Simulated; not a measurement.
# Th3N4 (R-3m): a vacancy on Th and a vacancy on N

Aim: put a vacancy on Th and a vacancy on N into a supercell of Th3N4 (R-3m) with 28 atoms, relax the atoms and find what it costs and how the neighbours respond.

Program: an electronic-structure code. Level of theory: DFT PBEsol, scalar-relativistic, plane waves, PAW. These are calculated values, not measurements.

1 further run of the same task is left out (set aside as unsound or not needed).

## (1) The system as given

The cell holds 26 atoms (N15Th11): a = 7.708 Å, b = 7.708 Å, c = 10.017 Å, α = 67.37°, β = 67.37°, γ = 60.00°.

The coordinates of this cell stand in the input of its own run.

The host was relaxed before at PBEsol: a = 3.854 Å, b = 3.854 Å, c = 26.921 Å, α = 90.00°, β = 90.00°, γ = 120.00° (conventional cell), 16.489 Å³/atom.

Places, in fractions of the supercell: a vacancy on Th at (0.500, 0.500, 0.000); a vacancy on N at (0.623, 0.123, 0.131). Its neighbours start displaced at random by about 0.04 Å.

## (2) Band edges of the host over the zone

input.yaml

```yaml
crystal:
  lattice:
    - [1.9269097775, 1.1125018771, 8.9738331545]
    - [-1.9269097775, 1.1125018771, 8.9738331545]
    - [0.0, -2.2250037591, 8.9738331539]
  atoms:
    - { symbol: Th, position: [0.0, 0.0, 0.0] }
    - { symbol: Th, position: [0.2223126369, 0.2223126369, 0.2223126369] }
    - { symbol: Th, position: [0.7776873631, 0.7776873631, 0.7776873631] }
    - { symbol: "N", position: [0.1323968969, 0.1323968969, 0.1323968969] }
    - { symbol: "N", position: [0.8676031031, 0.8676031031, 0.8676031031] }
    - { symbol: "N", position: [0.3770136831, 0.3770136831, 0.3770136831] }
    - { symbol: "N", position: [0.6229863169, 0.6229863169, 0.6229863169] }
basis:
  ecutwfc: 420
  xc_grid: 2
kpoints:
  mp_grid: { grid: [9, 9, 9] }
  band_path: { path: [VBM, CBM], npoints: 2 }
hamiltonian:
  xc: pbesol
scf:
  occupations: { method: gaussian, width: 0.02 }
output:
  forces: true
  stress: true
  eigenvalues: true
```

Run with:

```console
$ dft run input.yaml --threads 8 --pin off --max-ram 14336MiB --backend cpu --events-out ev --progress --plain --runs-dir out
```

The log of the run:

```text
Warning: RAYON_NUM_THREADS=8 ignored (pool sized by the plan → 8); use --threads N
basis.fft_grid_basis auto: the FFT boxes are laid along the combinations [[1, 0, -1], [0, 1, -1], [0, 0, 1]] of the cell's own vectors, 3.854, 3.854 and 9.246 Å long. The dense box has 27×27×64 points. Along the cell's own vectors, as sized, it would have 64×64×64, 5.62 times as many. Of the 12 symmetry operations that the crystal satisfies within crystal.symmetry.tolerance (time reversal apart; of a slab, those that keep its plane) the dense box along the cell's own vectors carries 12, and the one as laid loses 8 of those. basis.fft_grid_basis: typed keeps the cell's own vectors: state it where this run's energies or levels are differenced outside the engine with another run's, or held beside a run that keeps those vectors.
Engine: dft, x86_64-unknown-linux-gnu
Pseudopotentials: kind: paw
Pseudopotential: Th, paw, valence charge 12, recommended cutoff 420 eV (normal), Th.paw
Pseudopotential: N, paw, valence charge 5, recommended cutoff 420 eV (normal), N.paw
Functional definition: PBEsol
  exchange = pbesol_x
  correlation = pbesol_c
Crystal: 7 atoms, lattice volume = 115.423 Å³
Basis set: ecut = 420 eV, 2273 PW (Γ), FFT grids on a1−a3, a2−a3, a3, exchange–correlation on 54×54×128 points (8 copies of the dense FFT grid, shifted against one another)
Bands: 35, of which v1, the nominal top of the filled ones, is band 28 counted from 1 (27 counted from 0)
Symmetry: 12 space group operations
Space group: R-3m (ITA 166), of the structure as read, at distance tolerance 4.9e-5 Å
k-points: 85 of 729
Non-local potential: Th, projectors of the file, l = 0: 3, l = 1: 2, l = 2: 2, l = 3: 3
Non-local potential: N, projectors of the file, l = 0: 2, l = 1: 2, l = 2: 1
PAW form: soft (Blöchl's): semilocal exchange-correlation on the pseudo side does not see the compensation charge
PAW frozen core: Th, regenerated for the run's functional, and the local potential with it (the file was generated under x = pbe(κ = 0.804, μ = 0.2195149727645171), c = pbe(β = 0.06672455060314922))
PAW frozen core: N, regenerated for the run's functional, and the local potential with it (the file was generated under x = pbe(κ = 0.804, μ = 0.2195149727645171), c = pbe(β = 0.06672455060314922))
PAW one-centre angular grid: Th, 590 points (default); XC on 64 Gauss nodes
PAW one-centre angular grid: N, 110 points (default); XC on 64 Gauss nodes
Initial density: superposition of atomic densities (neutral atoms: chi_scale 0, normalization atom), corrected by the library's trained network
Initial wavefunctions: pseudopotential atomic-orbital guess
Functional: x = pbesol(κ = 0.804, μ = 0.12345679012345678), c = pbesol(β = 0.046)
SCF iter   1: F=—  HF=-40694.099896 eV  |F-HF|=—  |Δ(HF+E_count)|=         —  Δρ=1.25e-2  dr2=1.95e-1  ethr=1.77e-3  ⟨swp⟩=5.8  Hψ=13785  notcnv=0  defer=1
preconditioner: auto → Resta (q_TF=auto, 2.418 Å⁻¹)  ε∞=5.5  [insulator: Δε(μ)=1.204 eV  Ē_g=11.479 eV  σ=0.020 eV  W_gap=1.00  n_scr=30 (ndim 8)  ℏωp=24.4 eV  f_vac=0.000  D(μ)=0.00/eV (n_scr^D=0)  ε∞_Penn≈5.5]
SCF iter   2: F=—  HF=-40694.066644 eV  |F-HF|=—  |Δ(HF+E_count)|=   3.33e-2  Δρ=3.96e-3  dr2=1.69e-2  ethr=3.48e-4  ⟨swp⟩=2.9  Hψ=5730  notcnv=0  defer=173
SCF iter   3: F=—  HF=-40694.064046 eV  |F-HF|=—  |Δ(HF+E_count)|=   2.60e-3  Δρ=1.53e-3  dr2=1.24e-3  ethr=3.01e-5  ⟨swp⟩=2.2  Hψ=4582  notcnv=0  defer=173
SCF iter   4: F=—  HF=-40694.064572 eV  |F-HF|=—  |Δ(HF+E_count)|=   5.26e-4  Δρ=5.86e-4  dr2=4.70e-4  ethr=2.22e-6  ⟨swp⟩=2.0  Hψ=4906  notcnv=0  defer=173
SCF iter   5: F=—  HF=-40694.064501 eV  |F-HF|=—  |Δ(HF+E_count)|=   7.10e-5  Δρ=1.12e-4  dr2=1.02e-5  ethr=8.40e-7  ⟨swp⟩=2.0  Hψ=3871  notcnv=0  defer=173
SCF iter   6: F=—  HF=-40694.064482 eV  |F-HF|=—  |Δ(HF+E_count)|=   1.90e-5  Δρ=1.97e-5  dr2=5.74e-7  ethr=1.82e-8  ⟨swp⟩=2.3  Hψ=4704  notcnv=0  defer=173
SCF iter   7: F=-40694.064482 eV  HF=-40694.064482 eV  |F-HF|=1.80e-9  |Δ(HF+E_count)|=   1.08e-8  Δρ=5.22e-6  dr2=3.78e-8  ethr=1.79e-10  ⟨swp⟩=12.7  Hψ=14126  notcnv=0
SCF 1 converged in 7 iterations: F = -40694.064482 eV  dr2 = 3.78e-8
NSCF: frozen V_eff on 32 k-points
NSCF: frozen V_eff on 32 k-points
NSCF: frozen V_eff on 32 k-points
NSCF: frozen V_eff on 31 k-points
NSCF: frozen V_eff on 13 k-points
NSCF: frozen V_eff on 12 k-points
NSCF: frozen V_eff on 13 k-points
NSCF: frozen V_eff on 19 k-points
NSCF: frozen V_eff on 6 k-points
NSCF: frozen V_eff on 7 k-points
NSCF: frozen V_eff on 8 k-points
NSCF: frozen V_eff on 14 k-points
NSCF: frozen V_eff on 6 k-points
NSCF: frozen V_eff on 3 k-points
SCF converged after 7 iterations
Free energy (F): -40694.064482 eV
Harris-Foulkes:  -40694.064482 eV  (|F-HF|=1.80e-9)
Internal energy: -40694.064482 eV  (E = F + TS)
E sigma→0 (E₀):  -40694.064482 eV
Fermi energy:    14.851334 eV
--- Per-component energies (eV) ---
  E_band       = 130.050461
  E_kinetic    = 1204.400929
  E_local      = -1569.900057  (includes V_loc(G=0)·N_el)
  E_nonlocal   = 664.296156
  E_hartree    = 446.613975
  E_xc         = -1401.706997
  E_vxc        = -844.458358  (∫ρ·V_xc dr)
  E_paw        = -36110.062626  (= ΣΔE_a)
  E_vpaw       = -217.514343  (= ΣTr[D̂ρ^β])
  E_aug_tail   = 0.000361  (compensation charges beyond the density's cutoff)
  E_ewald      = -3928.230604
  E_core_change = 0.524381  (= ΣΔE_core)
  E_smearing   = -0.000000  (= −TS)
  E_closure    = -0.000000  (closes the sum)
  Σ components = -40694.064482   (vs F -40694.064482, Δ=0.00e0)
--- Forces (eV/Å), atoms counted from 1 ---
  atom   1  Th    -0.00000000     0.00000000    -0.00000000
  atom   2  Th     0.00000000     0.00000000    -0.00393586
  atom   3  Th     0.00000000    -0.00000000     0.00393586
  atom   4  N      0.00000000    -0.00000000     0.00325486
  atom   5  N      0.00000000     0.00000000    -0.00325486
  atom   6  N      0.00000000     0.00000000    -0.00285961
  atom   7  N      0.00000000    -0.00000000     0.00285961
  max |Σ_I F_I| component: 4.63e-18 eV/Å
--- Stress (GPa, compression-positive) ---
       -0.006456       0.000000       0.000000
        0.000000      -0.006456       0.000000
        0.000000       0.000000      -0.036554
  P = ⅓ Tr σ = -0.0165 GPa (-0.165 kbar)
--- Band table (eV; the first three rows and the last of 85) ---
  k-point 0: bands = ["-23.8516", "-23.6006", "-23.5170", "-3.3577", "-3.1089", "-1.4717", "-1.4717", "-1.4431", "-1.4431", "-1.2164", "-1.2164", "-1.0361", "1.1644", "1.2428", "2.9311", "3.3708", "10.4861", "10.4861", "10.7266", "10.9679", "10.9679", "11.5264", "11.6051", "11.7136", "11.7136", "12.9801", "12.9801", "13.5100", "15.9392", "16.2469", "16.4165", "16.4165", "17.1253", "17.2002", "17.2002"]
  k-point 1: bands = ["-23.8413", "-23.5896", "-23.5093", "-3.3797", "-3.0615", "-1.8755", "-1.7257", "-1.5443", "-1.5342", "-1.4785", "-1.2409", "-1.0689", "1.6628", "1.7012", "3.0221", "3.2329", "10.4650", "10.6524", "10.6690", "11.1278", "11.1547", "11.1833", "11.7510", "11.7511", "12.3282", "12.6885", "12.9968", "13.3973", "15.9664", "16.0659", "16.5652", "16.8355", "17.0268", "17.2077", "17.5916"]
  k-point 2: bands = ["-23.8155", "-23.5606", "-23.4906", "-3.4730", "-3.1268", "-2.4978", "-2.3297", "-1.8203", "-1.6850", "-1.6003", "-1.3053", "-1.1573", "2.3064", "2.5077", "2.8269", "3.4452", "10.3985", "10.5999", "11.1630", "11.2265", "11.4218", "11.5774", "11.7325", "12.0270", "12.5468", "12.7470", "13.0924", "13.2914", "15.7065", "16.2946", "16.9135", "16.9927", "17.2532", "17.4382", "17.9343"]
  k-point 84: bands = ["-23.8386", "-23.6009", "-23.5007", "-3.5956", "-2.5666", "-2.0402", "-1.8770", "-1.5849", "-1.4092", "-1.3553", "-1.3166", "-1.2697", "1.6643", "2.1511", "2.5176", "3.4053", "10.2647", "10.7799", "10.7875", "10.9631", "11.1412", "11.2633", "11.5461", "11.8203", "12.2663", "12.7861", "13.0283", "13.3907", "16.1365", "16.4495", "16.6476", "16.8197", "17.0993", "17.1828", "17.2590"]
```

Wall time 8.2 s (8 threads of Intel Xeon Platinum 8259CL at 2.50GHz (Skylake/Cascade Lake), shared host); peak memory 0.79 GiB.

Result: volume 16.489 Å³/atom, pressure -0.02 GPa, gap on the mesh 1.33 eV.

The search over the zone gives a gap of 1.31 eV.

[end of part 1 of 3]
